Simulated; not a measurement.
# SiTe2 (1T monolayer type, one sheet): from bands to localised orbitals

Aim: build maximally localised Wannier functions for SiTe2 (1T monolayer type, one sheet) from several sets of trial orbitals, and check spreads and centres, and how well the models interpolate the bands. The runs, in order: PBE, all s p, disentangled, 6×6×1; r2SCAN, cation s and anion p, disentangled, 6×6×1 (level, trial orbitals, Wannier mesh).

Method: plane waves, PAW.

2 further runs of the same task are left out: 2 that didn't finish.

**1. The structure to begin with**

It takes space group P-3m1 (No. 164, trigonal). The conventional cell has a = 3.802 Å, b = 3.802 Å, c = 29.905 Å, α = 90.00°, β = 90.00°, γ = 120.00°. Si (site symmetry -3m) has 6 Te at 2.72 Å as nearest neighbours. Te (site symmetry 3m) has 3 Si at 2.72 Å as nearest neighbours.

Coordinates:

```cif
data_structure
_symmetry_space_group_name_H-M 'P 1'
_symmetry_Int_Tables_number 1
_cell_length_a 3.8016
_cell_length_b 3.8016
_cell_length_c 29.9048
_cell_angle_alpha 90.000
_cell_angle_beta 90.000
_cell_angle_gamma 120.000
_cell_volume 374.29
loop_
_atom_site_label
_atom_site_type_symbol
_atom_site_fract_x
_atom_site_fract_y
_atom_site_fract_z
_atom_site_occupancy
Si1 Si 0.00000 0.00000 0.30096 1
Te1 Te 0.33333 0.66667 0.35445 1
Te2 Te 0.66667 0.33333 0.24746 1
```

The cell was relaxed beforehand with r2SCAN; those runs aren't shown. The cell holds one sheet and vacuum, and is periodic in the plane alone; ε, where given, is a mean over the whole height of the cell, so ε₂ and ε₁ − 1 scale inversely with that height and aren't the sheet's own values. No run includes spin-orbit coupling, which matters for Te.

**2. PBE, all s p, disentangled, 6×6×1**

Input file input.yaml:

```yaml
crystal:
  lattice:
    - [3.8016295439, 0.0, 0.0]
    - [-1.9008147719, 3.2923077608, 0.0]
    - [0.0, 0.0, 29.9047523224]
  atoms:
    - { symbol: Si, position: [0.0, 0.0, 0.3009555104] }
    - { symbol: Te, position: [0.3333333333, 0.6666666667, 0.3544500925] }
    - { symbol: Te, position: [0.6666666667, 0.3333333333, 0.2474609284] }
  periodic: [true, true, false]
kpoints:
  mp_grid: { grid: [6, 6, 1] }
  band_path:
    path:
      - [0, 0, 0]
      - [0.5, 0, 0]
      - [0.3333333333333, 0.3333333333333, 0]
      - [0, 0, 0]
    npoints: 10
hamiltonian:
  xc: pbe
scf:
  occupations: { method: fermi_dirac, width: 0.02 }
  n_extra_bands: 12
output:
  forces: false
  stress: false
  eigenvalues: true
  wannier:
    kmesh: [6, 6, 1]
    projections:
      - { species: Te, l: s, shell: 5 }
      - { species: Te, l: p, shell: 5 }
      - { species: Si, l: s, shell: 3 }
      - { species: Si, l: p, shell: 3 }
    minimise: true
    write_hr: true
    conv_tol: 1.0e-08
    max_iter: 3000
    disentanglement: { window: [-30.75, 11.25], frozen_window: [-12.75, -3.25] }
```

The runs that follow: r2SCAN, cation s and anion p, disentangled, 6×6×1.

Q: Predict the results of all the runs planned. Wanted: total spread, PBE, all s p, disentangled, 6×6×1; total spread, r2SCAN, cation s and anion p, disentangled, 6×6×1; centres of the first set.

As calculated:

| quantity | value |
| --- | --- |
| total spread, PBE, all s p, disentangled, 6×6×1 | 20.17 Å² over 12 functions |
| total spread, r2SCAN, cation s and anion p, disentangled, 6×6×1 | 23.14 Å² over 7 functions |
| centres of the first set | 0.57 to 0.68 Å from the nearest atom |

What this shows: With PBE, all s p, disentangled, 6×6×1 the 12 functions move off the atoms, with a mean spread of 1.68 Å²; 81 % of the total is gauge invariant. The disentangled models miss some band by up to 1.3 eV, which may lie outside their frozen windows.

Run times: of two timed runs behind this (inputs of 3 atoms), the shorter took 40 s of wall time and the longer 46 s, on one NVIDIA H100 GPU, with 2 threads of AMD EPYC 7R13 (Zen 3). The hosts were shared with other jobs. The program was a development build.
